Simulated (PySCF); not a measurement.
# From one method to the next for Cs

What do other methods print for Cs?

Method: method and basis as typed in the scripts; program: PySCF 2.14.0.

## (1) The atom

Cs: 1 atom, charge 0, spin multiplicity 2.

## (2) The base run

The input, input.py:

```python
from pyscf import gto, scf, mcscf

mol = gto.M(
    atom='Cs 0 0 0',
    basis='x2c-tzvpall',
    charge=0,
    spin=1,
    verbose=4,
)
mf = scf.ROHF(mol)
mf = mf.sfx2c1e()
mf.kernel()
mc = mcscf.CASCI(mf, 5, 3)
mc.kernel()
mc.analyze()
mf.dip_moment()
print('orbital energies (hartree):', mf.mo_energy[..., max(0, mol.nelec[1]-3):mol.nelec[0]+3].round(4))
```

Started as:

```
OMP_NUM_THREADS=1 python input.py
```

## (3) Active space 5 electrons in 5 orbitals

Run 1 changes active space: 3 electrons in 5 orbitals → 5 electrons in 5 orbitals.

input.py, as its differences from that of step 2:

```diff
@@ -12,3 +12,3 @@
 mf.kernel()
-mc = mcscf.CASCI(mf, 5, 3)
+mc = mcscf.CASCI(mf, 5, 5)
 mc.kernel()
```

## (4) Hse06 (ROKS)

Run 2 changes functional: none (Hartree–Fock) → hse06; SCF type: ROHF → ROKS; step after the SCF: casci → analyze.

The input, input.py:

```python
from pyscf import gto, dft

mol = gto.M(
    atom='Cs 0 0 0',
    basis='x2c-tzvpall',
    charge=0,
    spin=1,
    verbose=4,
)
mf = dft.ROKS(mol, xc='hse06')
mf = mf.sfx2c1e()
mf.kernel()
mf.analyze()
print('orbital energies (hartree):', mf.mo_energy[..., max(0, mol.nelec[1]-3):mol.nelec[0]+3].round(4))
```

## (5) Population analysis

Run 3 changes step after the SCF: casci → analyze.

The input, input.py:

```python
from pyscf import gto, scf

mol = gto.M(
    atom='Cs 0 0 0',
    basis='x2c-tzvpall',
    charge=0,
    spin=1,
    verbose=4,
)
mf = scf.ROHF(mol)
mf = mf.sfx2c1e()
mf.kernel()
mf.analyze()
print('orbital energies (hartree):', mf.mo_energy[..., max(0, mol.nelec[1]-3):mol.nelec[0]+3].round(4))
```

## (6) Mn15 (ROKS)

Run 4 changes functional: none (Hartree–Fock) → mn15; SCF type: ROHF → ROKS; step after the SCF: casci → analyze.

The input, input.py:

```python
from pyscf import gto, dft

mol = gto.M(
    atom='Cs 0 0 0',
    basis='x2c-tzvpall',
    charge=0,
    spin=1,
    verbose=4,
)
mf = dft.ROKS(mol, xc='mn15')
mf = mf.sfx2c1e()
mf.kernel()
mf.analyze()
print('orbital energies (hartree):', mf.mo_energy[..., max(0, mol.nelec[1]-3):mol.nelec[0]+3].round(4))
```

## (7) SCF alone

Run 5 changes step after the SCF: casci → none.

input.py, as its differences from that of step 2:

```diff
@@ -1,2 +1,2 @@
-from pyscf import gto, scf, mcscf
+from pyscf import gto, scf
 
@@ -12,5 +12,2 @@
 mf.kernel()
-mc = mcscf.CASCI(mf, 5, 3)
-mc.kernel()
-mc.analyze()
 mf.dip_moment()
```

## (8) Stability test (UHF)

Run 6 changes step after the SCF: casci → stability; SCF type: ROHF → UHF.

The input, input.py:

```python
from pyscf import gto, scf

mol = gto.M(
    atom='Cs 0 0 0',
    basis='x2c-tzvpall',
    charge=0,
    spin=1,
    verbose=4,
)
mf = scf.UHF(mol)
mf = mf.sfx2c1e()
mf.kernel()
mf.stability(internal=True, external=True)
mf.dip_moment()
print('orbital energies (hartree):', [e[max(0, n-3):n+3].round(4) for e, n in zip(mf.mo_energy, mol.nelec)])
```

Q: Predict the outcome of this session. Wanted: for each run, E(SCF); from base; gap, α spin; after the SCF.

**Answer**, as computed:

```csv
run,E(SCF) (hartree),from base (eV),cycles,"gap, α spin (eV)",after the SCF
base,-7783.327273,0,7,n/a,CASCI correlation -0.001 eV
active space 5 electrons in 5 orbitals,-7783.327273,0.0000,7,n/a,CASCI correlation -0.002 eV
hse06 (ROKS),-7785.922993,not comparable,7,n/a,n/a
population analysis,-7783.327273,0.0000,7,n/a,n/a
mn15 (ROKS),-7791.638325,not comparable,7,n/a,n/a
SCF alone,-7783.327273,0.0000,7,n/a,n/a
stability test (UHF),-7783.327426,-0.0042,7,3.91,stable
```

A lower total energy from another functional means nothing by itself. The dearest run is “hse06 (ROKS)”, at 31 s against 4.3 s.

Time and hardware: 7 timed runs behind this took 3.9 to 31 s of wall time each (median 4.3 s), on one thread of Arm Neoverse V1. The hosts were shared with other jobs, which can slow a run.
